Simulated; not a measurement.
# ThIr2 (MgCu2 type): the equilibrium volume

Aim: the volume at which the pressure of ThIr2 (MgCu2 type) vanishes.

Program: an electronic-structure code. Level of theory: DFT PBE, scalar-relativistic, plane waves, PAW. These are calculated values, not measurements.

## (1) The structure to begin with

The structure is cubic, space group Fd-3m (No. 227). The conventional cell has a = 7.867 Å, b = 7.867 Å, c = 7.867 Å, α = 90.00°, β = 90.00°, γ = 90.00°. Th (site symmetry -43m) is surrounded by 12 Ir at 3.26 Å and 4 Th at 3.41 Å. Around Ir (site symmetry -3m) lie 6 Ir at 2.78 Å.

As a file:

```
CELL_PARAMETERS angstrom
0.00000 3.93367 3.93367
3.93367 0.00000 3.93367
3.93367 3.93367 0.00000
ATOMIC_POSITIONS crystal
Th 0.75000 0.75000 0.75000
Th 0.50000 0.50000 0.50000
Ir 0.12500 0.12500 0.12500
Ir 0.62500 0.12500 0.12500
Ir 0.12500 0.62500 0.12500
Ir 0.12500 0.12500 0.62500
```

## (2) At the starting volume

Contents of input.yaml:

```yaml
crystal:
  lattice:
    - [0.0, 3.9336706053, 3.9336706053]
    - [3.9336706053, 0.0, 3.9336706053]
    - [3.9336706053, 3.9336706053, 0.0]
  atoms:
    - { symbol: Th, position: [0.75, 0.75, 0.75] }
    - { symbol: Th, position: [0.5, 0.5, 0.5] }
    - { symbol: Ir, position: [0.125, 0.125, 0.125] }
    - { symbol: Ir, position: [0.625, 0.125, 0.125] }
    - { symbol: Ir, position: [0.125, 0.625, 0.125] }
    - { symbol: Ir, position: [0.125, 0.125, 0.625] }
basis:
  ecutwfc: 420
  ecutrho_ratio: 4
kpoints:
  mp_grid: { grid: [6, 6, 6] }
hamiltonian:
  xc: pbe
scf:
  occupations: { method: gaussian, width: 0.05 }
output:
  forces: true
  stress: true
  eigenvalues: true
```

Run with:

```
$ dft run input.yaml --threads 8 --pin off --max-ram 12288MiB --backend cpu --events-out ev --progress --plain --runs-dir out
```

What it wrote (excerpt; [...] marks lines left out):

```text
Warning: RAYON_NUM_THREADS=8 ignored (pool sized by the plan → 8); use --threads N
[...]
Pseudopotentials: kind: paw
Pseudopotential: Th, paw, valence charge 12, recommended cutoff 420 eV (normal), Th.paw
Pseudopotential: Ir, paw, valence charge 17, recommended cutoff 420 eV (normal), Ir.paw
Functional definition: PBE
[...]
Crystal: 6 atoms, lattice volume = 121.737 Å³
Basis set: ecut = 420 eV, 2421 PW (Γ), exchange–correlation on 80×80×80 points (8 copies of the dense FFT grid, shifted against one another)
Bands: 56, of which v1, the nominal top of the filled ones, is band 46 counted from 1 (45 counted from 0)
Symmetry: 48 space group operations
Space group: Fd-3m (ITA 227), of the structure as read, at distance tolerance 5.0e-5 Å
k-points: 16 of 216
[...]
SCF iter   1: F=—  HF=-74213.144059 eV  |F-HF|=—  |Δ(HF+E_count)|=         —  Δρ=3.99e-3  dr2=9.96e-3  ethr=1.77e-3  ⟨swp⟩=7.2  Hψ=3276  notcnv=0  defer=4
[...]
SCF iter   7: F=-74213.147755 eV  HF=-74213.147755 eV  |F-HF|=1.14e-8  |Δ(HF+E_count)|=   9.16e-8  Δρ=2.61e-6  dr2=1.63e-8  ethr=1.09e-10  ⟨swp⟩=10.1  Hψ=3616  notcnv=0
[...]
SCF converged after 7 iterations
Free energy (F): -74213.147755 eV
[...]
E sigma→0 (E₀):  -74213.141788 eV
Entropy (-TS):   -0.011934 eV (-1.989 meV/atom)
Fermi energy:    19.860926 eV
[...]
--- Forces (eV/Å), atoms counted from 1 ---
  atom   1  Th     0.00000000    -0.00000000    -0.00000000
  atom   2  Th    -0.00000000    -0.00000000     0.00000000
  atom   3  Ir     0.00000000    -0.00000000    -0.00000000
  atom   4  Ir     0.00000000    -0.00000000    -0.00000000
  atom   5  Ir     0.00000000    -0.00000000     0.00000000
  atom   6  Ir     0.00000000    -0.00000000     0.00000000
[...]
--- Stress (GPa, compression-positive) ---
      -10.882176       0.000000      -0.000000
        0.000000     -10.882176       0.000000
       -0.000000       0.000000     -10.882176
  P = ⅓ Tr σ = -10.8822 GPa (-108.822 kbar)
--- Band table (eV; the first three rows and the last of 16) ---
[...]
```

Wall time 1.4 s (8 threads of Arm Neoverse V1, shared host); peak memory 0.65 GiB.

This gives: volume 20.290 Å³/atom, pressure -10.88 GPa, a metal on this mesh.

## (3) Stepping to 19.275 Å³/atom

Edit input.yaml of step 2 so:

```diff
@@ -2,5 +2,5 @@
   lattice:
-    - [0.0, 3.9336706053, 3.9336706053]
-    - [3.9336706053, 0.0, 3.9336706053]
-    - [3.9336706053, 3.9336706053, 0.0]
+    - [0.0, 3.8669853395, 3.8669853395]
+    - [3.8669853395, 0.0, 3.8669853395]
+    - [3.8669853395, 3.8669853395, 0.0]
   atoms:
```

Run with:

```
$ dft run input.yaml --threads 8 --pin off --max-ram 12288MiB --backend cpu --events-out ev --progress --plain --runs-dir out
```

What it wrote (excerpt; [...] marks lines left out):

```text
Warning: RAYON_NUM_THREADS=8 ignored (pool sized by the plan → 8); use --threads N
[...]
[... 4 set-up lines as earlier in the session ...]
[...]
Crystal: 6 atoms, lattice volume = 115.651 Å³
Basis set: ecut = 420 eV, 2229 PW (Γ), exchange–correlation on 80×80×80 points (8 copies of the dense FFT grid, shifted against one another)
Bands: 56, of which v1, the nominal top of the filled ones, is band 46 counted from 1 (45 counted from 0)
[... 1 set-up line as earlier in the session ...]
Space group: Fd-3m (ITA 227), of the structure as read, at distance tolerance 4.9e-5 Å
k-points: 16 of 216
[...]
SCF iter   1: F=—  HF=-74213.398034 eV  |F-HF|=—  |Δ(HF+E_count)|=         —  Δρ=4.48e-3  dr2=1.64e-2  ethr=1.77e-3  ⟨swp⟩=6.9  Hψ=3228  notcnv=0  defer=5
[...]
SCF iter   7: F=-74213.401008 eV  HF=-74213.401008 eV  |F-HF|=2.18e-10  |Δ(HF+E_count)|=   1.72e-9  Δρ=1.18e-6  dr2=1.10e-9  ethr=1.07e-10  ⟨swp⟩=2.1  Hψ=2624  notcnv=0
[...]
SCF converged after 7 iterations
Free energy (F): -74213.401008 eV
[...]
E sigma→0 (E₀):  -74213.395016 eV
Entropy (-TS):   -0.011983 eV (-1.997 meV/atom)
Fermi energy:    21.082920 eV
[...]
--- Forces (eV/Å), atoms counted from 1 ---
  atom   1  Th     0.00000000     0.00000000     0.00000000
  atom   2  Th    -0.00000000     0.00000000     0.00000000
  atom   3  Ir     0.00000000    -0.00000000     0.00000000
  atom   4  Ir     0.00000000    -0.00000000    -0.00000000
  atom   5  Ir     0.00000000    -0.00000000    -0.00000000
  atom   6  Ir     0.00000000    -0.00000000    -0.00000000
[...]
--- Stress (GPa, compression-positive) ---
       -2.005617      -0.000000       0.000000
       -0.000000      -2.005617       0.000000
       -0.000000      -0.000000      -2.005617
  P = ⅓ Tr σ = -2.0056 GPa (-20.056 kbar)
--- Band table (eV; the first three rows and the last of 16) ---
[...]
```

Wall time 1.5 s (8 threads of Arm Neoverse V1, shared host); peak memory 0.64 GiB.

In short: volume 19.275 Å³/atom, pressure -2.01 GPa, no gap.

## (4) Volume 19.081 Å³/atom

Edit input.yaml of step 3 so:

```diff
@@ -2,5 +2,5 @@
   lattice:
-    - [0.0, 3.8669853395, 3.8669853395]
-    - [3.8669853395, 0.0, 3.8669853395]
-    - [3.8669853395, 3.8669853395, 0.0]
+    - [0.0, 3.8539685722, 3.8539685722]
+    - [3.8539685722, 0.0, 3.8539685722]
+    - [3.8539685722, 3.8539685722, 0.0]
   atoms:
```

Run with:

```
$ dft run input.yaml --threads 8 --pin off --max-ram 12288MiB --backend cpu --events-out ev --progress --plain --runs-dir out
```

What it wrote (excerpt; [...] marks lines left out):

```text
Warning: RAYON_NUM_THREADS=8 ignored (pool sized by the plan → 8); use --threads N
[...]
[... 4 set-up lines as earlier in the session ...]
[...]
Crystal: 6 atoms, lattice volume = 114.487 Å³
Basis set: ecut = 420 eV, 2229 PW (Γ), exchange–correlation on 80×80×80 points (8 copies of the dense FFT grid, shifted against one another)
Bands: 56, of which v1, the nominal top of the filled ones, is band 46 counted from 1 (45 counted from 0)
[... 2 set-up lines as earlier in the session ...]
k-points: 16 of 216
[...]
SCF iter   1: F=—  HF=-74213.405595 eV  |F-HF|=—  |Δ(HF+E_count)|=         —  Δρ=4.68e-3  dr2=1.98e-2  ethr=1.77e-3  ⟨swp⟩=7.0  Hψ=3234  notcnv=0  defer=5
[...]
SCF iter   8: F=-74213.408321 eV  HF=-74213.408321 eV  |F-HF|=1.46e-10  |Δ(HF+E_count)|=   3.27e-8  Δρ=6.58e-7  dr2=4.38e-10  ethr=1.09e-10  ⟨swp⟩=9.7  Hψ=3419  notcnv=0
[...]
SCF converged after 8 iterations
Free energy (F): -74213.408321 eV
[...]
E sigma→0 (E₀):  -74213.402216 eV
Entropy (-TS):   -0.012210 eV (-2.035 meV/atom)
Fermi energy:    21.331127 eV
[...]
--- Forces (eV/Å), atoms counted from 1 ---
  atom   1  Th    -0.00000000     0.00000000     0.00000000
  atom   2  Th    -0.00000000     0.00000000     0.00000000
  atom   3  Ir     0.00000000    -0.00000000    -0.00000000
  atom   4  Ir     0.00000000    -0.00000000     0.00000000
  atom   5  Ir     0.00000000    -0.00000000    -0.00000000
  atom   6  Ir     0.00000000    -0.00000000     0.00000000
[...]
--- Stress (GPa, compression-positive) ---
        0.015474      -0.000000      -0.000000
       -0.000000       0.015474      -0.000000
       -0.000000       0.000000       0.015474
  P = ⅓ Tr σ = 0.0155 GPa (0.155 kbar)
--- Band table (eV; the first three rows and the last of 16) ---
[...]
```

Wall time 1.4 s (8 threads of Arm Neoverse V1, shared host); peak memory 0.65 GiB.

Read off: volume 19.081 Å³/atom, pressure 0.02 GPa, no gap.

## (5) The way to zero pressure

```tsv
step	level	mesh	relaxed	volume (Å³/atom)	pressure (GPa)
2	PBE	6×6×6	nothing	20.290	-10.88
3	PBE	6×6×6	nothing	19.275	-2.01
4	PBE	6×6×6	nothing	19.081	0.02
```

The cell before and after:

| cell as typed | before | after | change |
| --- | --- | --- | --- |
| a (Å) | 5.563 | 5.450 | -2.0 % |
| b (Å) | 5.563 | 5.450 | -2.0 % |
| c (Å) | 5.563 | 5.450 | -2.0 % |
| volume (Å³/atom) | 20.290 | 19.081 | -6.0 % |
| shortest distance (Å) | 2.782 | 2.725 | -2.0 % |
| space group | Fd-3m | Fd-3m | same |

## (6) Outcome

| quantity | value |
| --- | --- |
| volume | 19.081 Å³/atom |
| pressure | 0.02 GPa |
| conventional cell | a = 7.708 Å, b = 7.708 Å, c = 7.708 Å, α = 90.00°, β = 90.00°, γ = 90.00° |
| gap on the mesh | none (metal) |

Over the 3 runs shown the cell moved from 20.29 to 19.08 Å³/atom, a change of -6.0 %, where the pressure is zero within 0.02 GPa. Spin–orbit coupling is left out, though the cell holds Th; in elements this heavy it can shift levels and gaps by tenths of an eV.
